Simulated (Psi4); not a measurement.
**[BBrH3]− (SMILES [BH3-]Br) at TPSS/def2-TZVP**

Aim: the vertical singlet–triplet gap of [BBrH3]− at TPSS/def2-TZVP, from 2 runs. 

The calculation is run with Psi4 1.11.

## 1. The molecule

The species is [BBrH3]− (5 atoms), typed as a singlet with charge -1. SMILES: `[BH3-]Br`. The shape comes from GFN2-xTB, which is rough for such elements, and wasn't checked as a minimum.

Bond lengths: B1–Br2 2.026 Å, B1–H3 1.211 Å, B1–H4 1.211 Å, B1–H5 1.211 Å. Angles: Br2–B1–H3 107.6°, Br2–B1–H4 107.5°, Br2–B1–H5 107.6°, H3–B1–H4 111.3°, H3–B1–H5 111.3°, H4–B1–H5 111.3°.

## 2. Energy and forces at TPSS/def2-TZVP

Input file run.py:

```python
import psi4

psi4.set_memory(1600000000)
psi4.set_num_threads(1)
psi4.set_output_file('psi4.out', False)

mol = psi4.geometry("""
-1 1
B      0.19944170    -0.08942184     0.27537089
Br    -1.97321422     0.88393829    -2.72371896
H      2.33201652    -0.41044851    -0.49191461
H     -0.66620405    -2.01573306     1.15847770
H      0.10796005     1.63166513     1.78180387
units au
symmetry c1
no_reorient
no_com
""")

psi4.set_options({
    'basis': 'def2-TZVP',
    'reference': 'rks',
    'puream': True,
    'e_convergence': 1e-09,
    'd_convergence': 1e-08,
    'scf_type': 'pk',
    'dft_radial_points': 99,
    'dft_spherical_points': 590,
})

energy_value, wavefunction = psi4.gradient('tpss', return_wfn=True)
psi4.oeprop(wavefunction, 'DIPOLE', 'WIBERG_LOWDIN_INDICES', 'LOWDIN_CHARGES')
print('gradient / Eh bohr^-1')
print(energy_value.np.round(6))
print(f'energy = {wavefunction.energy():.10f} Eh')
```

On the command line:

```sh
$ python run.py
```

psi4.out, cut to the lines that bear on the results:

```text
[...]
  Running in c1 symmetry.
[...]
  Nuclear repulsion =   73.969301091074627
[...]
  Multiplicity = 1
[...]
  Nalpha       = 22
  Nbeta        = 22
[...]
    Number of basis functions: 97
[...]
   @RKS iter   1: -2600.20792826044135   -1.24287e+00   1.72989e-02 ADIIS/DIIS
[...]
   @RKS iter  11: -2600.81264591102581   -8.64020e-12   2.10267e-09 DIIS
[...]
    Orbital Energies [Eh]
    ---------------------
    Doubly Occupied:
       1A   -481.488244     2A    -61.706316     3A    -55.539717
       4A    -55.537835     5A    -55.537835     6A     -8.237699
       7A     -6.347655     8A     -6.078882     9A     -6.073206
      10A     -6.073206    11A     -2.246290    12A     -2.244698
      13A     -2.244698    14A     -2.240410    15A     -2.240410
      16A     -0.485605    17A     -0.244191    18A     -0.096959
      19A     -0.096931    20A     -0.087001    21A     -0.023478
      22A     -0.023469
[...]
  @RKS Final Energy: -2600.81264591102581
   => Energetics <=
    Nuclear Repulsion Energy =             73.9693010910746267
    One-Electron Energy =               -3774.3013386408078986
    Two-Electron Energy =                1196.1589625884323596
    DFT Exchange-Correlation Energy =     -96.6395709497249555
    Empirical Dispersion Energy =           0.0000000000000000
    VV10 Nonlocal Energy =                  0.0000000000000000
    Total Energy =                      -2600.8126459110258111
[...]
  -Total Gradient:
     Atom            X                  Y                   Z
    ------   -----------------  -----------------  -----------------
       1       -0.012983026796     0.005809609840    -0.017925712952
       2        0.013893513366    -0.006229535912     0.019187145617
       3       -0.003413462933     0.000408322460     0.001930451128
       4        0.001932220165     0.003251627609    -0.001037277972
       5        0.000575295004    -0.003242371404    -0.002148312089
[...]
 Multipole Moments:
 ------------------------------------------------------------------------------------
     Multipole            Electronic (a.u.)      Nuclear  (a.u.)        Total (a.u.)
 ------------------------------------------------------------------------------------
 L = 1.  Multiply by 2.5417464519 to convert [e a0] to [Debye]
 Dipole X            :         66.9919273          -66.2915167            0.7004106
 Dipole Y            :        -30.0099737           29.6962145           -0.3137592
 Dipole Z            :         92.4717305          -91.5049422            0.9667883
 Magnitude           :                                                    1.2343822
[...]
```

Standard output:

```text
Memory set to   1.490 GiB by Python driver.
  Threads set to 1 by Python driver.
gradient / Eh bohr^-1
[[-0.012983  0.00581  -0.017926]
 [ 0.013894 -0.00623   0.019187]
 [-0.003413  0.000408  0.00193 ]
 [ 0.001932  0.003252 -0.001037]
 [ 0.000575 -0.003242 -0.002148]]
energy = -2600.8126459110 Eh
```

Run time: 27 s. Hardware: 1 thread of Intel Xeon 6975P-C (Granite Rapids), shared host; peak memory 0.83 GiB.

## 3. The triplet

Input file job.json:

```json
{
 "schema_name": "qcschema_input",
 "schema_version": 1,
 "molecule": {
  "schema_name": "qcschema_molecule",
  "schema_version": 2,
  "symbols": ["B", "Br", "H", "H", "H"],
  "geometry": [0.1994417, -0.08942184, 0.27537089, -1.97321422, 0.88393829, -2.72371896, 2.33201652, -0.41044851, -0.49191461, -0.66620405, -2.01573306, 1.1584777, 0.10796005, 1.63166513, 1.78180387],
  "molecular_charge": -1,
  "molecular_multiplicity": 3,
  "fix_symmetry": "c1"
 },
 "driver": "gradient",
 "model": {
  "method": "tpss",
  "basis": "def2-TZVP"
 },
 "keywords": {
  "reference": "uks",
  "puream": true,
  "e_convergence": 1e-09,
  "d_convergence": 1e-08,
  "scf_type": "pk",
  "dft_radial_points": 99,
  "dft_spherical_points": 590,
  "maxiter": 200,
  "scf_properties": ["MAYER_INDICES", "WIBERG_LOWDIN_INDICES", "DIPOLE"]
 }
}
```

On the command line:

```sh
$ psi4 --qcschema job.json -n 1 --memory 1600MB
```

stdout, cut to the lines that bear on the results:

```text
[...]
                   'protocols': {'error_correction': {'default_policy': True, 'policies': None},
                                 'native_files': 'none',
[...]
  Running in c1 symmetry.
[...]
  Nuclear repulsion =   73.969301091074627
[...]
  Multiplicity = 3
[...]
  Nalpha       = 23
  Nbeta        = 21
[...]
    Number of basis functions: 97
[...]
   @UKS iter   1: -2599.81925830697037   -8.54195e-01   1.74436e-02 ADIIS/DIIS
[...]
   @UKS iter  26: -2600.58495815754031   -1.22782e-11   7.12021e-09 DIIS
[...]
   @S^2 Observed:                2.003319741E+00
[...]
  @UKS Final Energy: -2600.58495815754031
   => Energetics <=
    Nuclear Repulsion Energy =             73.9693010910746267
    One-Electron Energy =               -3771.4065787939580332
    Two-Electron Energy =                1193.3848489618121675
    DFT Exchange-Correlation Energy =     -96.5325294164688614
    Empirical Dispersion Energy =           0.0000000000000000
    VV10 Nonlocal Energy =                  0.0000000000000000
    Total Energy =                      -2600.5849581575403136
[...]
 Multipole Moments:
 ------------------------------------------------------------------------------------
     Multipole            Electronic (a.u.)      Nuclear  (a.u.)        Total (a.u.)
 ------------------------------------------------------------------------------------
 L = 1.  Multiply by 2.5417464519 to convert [e a0] to [Debye]
 Dipole X            :         -5.8580829            3.9044654           -1.9536175
 Dipole Y            :          2.7219261           -1.7490294            0.9728967
 Dipole Z            :         -7.9941834            5.3894792           -2.6047042
 Magnitude           :                                                    3.3981809
[...]
  -Total Gradient:
     Atom            X                  Y                   Z
    ------   -----------------  -----------------  -----------------
       1       -0.036559837883     0.045681552770    -0.022689708604
       2        0.032031055549    -0.016258291643     0.042435342597
       3       -0.004344123951    -0.014101124722    -0.000826935432
       4        0.009922447972    -0.006464823038    -0.008637867494
       5       -0.001045679024    -0.008859355004    -0.010275351929
[...]
```

The result, in JSON:

```text
{
 "driver": "gradient",
 "model": {
  "method": "tpss",
  "basis": "def2-TZVP"
 },
 "success": true,
 "return_result": [-0.036559837883076346, 0.04568155277025257, -0.02268970860382233, 0.03203105554937466, -0.0162582916426595, 0.042435342597134176, -0.004344123951051215, -0.01410112472248437, -0.0008269354319890322, 0.009922447971778613, -0.006464823038077799, -0.008637867493504786, -0.0010456790244048383, -0.008859355004034938, -0.010275351928799886],
 "properties": {
  "calcinfo_nbasis": 97,
  "calcinfo_nmo": 97,
  "calcinfo_nalpha": 23,
  "calcinfo_nbeta": 21,
  "calcinfo_natom": 5,
  "nuclear_repulsion_energy": 73.96930109107463,
  "return_energy": -2600.5849581575403,
  "return_gradient": [-0.036559837883076346, 0.04568155277025257, -0.02268970860382233, 0.03203105554937466, -0.0162582916426595, 0.042435342597134176, -0.004344123951051215, -0.01410112472248437, -0.0008269354319890322, 0.009922447971778613, -0.006464823038077799, -0.008637867493504786, -0.0010456790244048383, -0.008859355004034938, -0.010275351928799886],
  "scf_one_electron_energy": -3771.406578793958,
  "scf_two_electron_energy": 1193.3848489618122,
  "scf_xc_energy": -96.53252941646886,
  "scf_dipole_moment": [-1.9536174791120686, 0.9728966981375444, -2.6047042150280966],
  "scf_total_energy": -2600.5849581575403,
  "scf_total_gradient": [-0.036559837883076346, 0.04568155277025257, -0.02268970860382233, 0.03203105554937466, -0.0162582916426595, 0.042435342597134176, -0.004344123951051215, -0.01410112472248437, -0.0008269354319890322, 0.009922447971778613, -0.006464823038077799, -0.008637867493504786, -0.0010456790244048383, -0.008859355004034938, -0.010275351928799886],
  "scf_iterations": 26
 }
}
```

Run time: 73 s. Hardware: 1 thread of Intel Xeon 6975P-C (Granite Rapids), shared host; peak memory 0.84 GiB.

## 4. Results

Level: TPSS/def2-TZVP.

```
                                        quantity           value
                           singlet: total energy  -2600.81265 Eh
                            singlet: HOMO energy        -0.64 eV
                            singlet: LUMO energy         5.72 eV
                          singlet: HOMO–LUMO gap         6.36 eV
               singlet: largest force on an atom      1.260 eV/Å
                           triplet: total energy  -2600.58496 Eh
     triplet: HOMO energy (highest over α and β)         4.52 eV
                                   triplet: ⟨S²⟩           2.003
               triplet: largest force on an atom      3.227 eV/Å
vertical energy of the triplet above the singlet        6.196 eV
```

In words: The triplet holds its last electron at positive energy: it is probably unbound, and the gap below is then set by the finite basis. The largest force (singlet) is 1.26 eV/Å: the shape isn't a stationary point for this species at this level. At this shape the triplet lies 6.20 eV (143 kcal/mol) above the singlet. For an anion a state so high probably lies above electron detachment. The HOMO (triplet) lies at positive energy, 4.52 eV, as semi-local functionals often give for anions: either the electron is unbound or self-interaction and a compact basis push the level up; values depend on the basis.
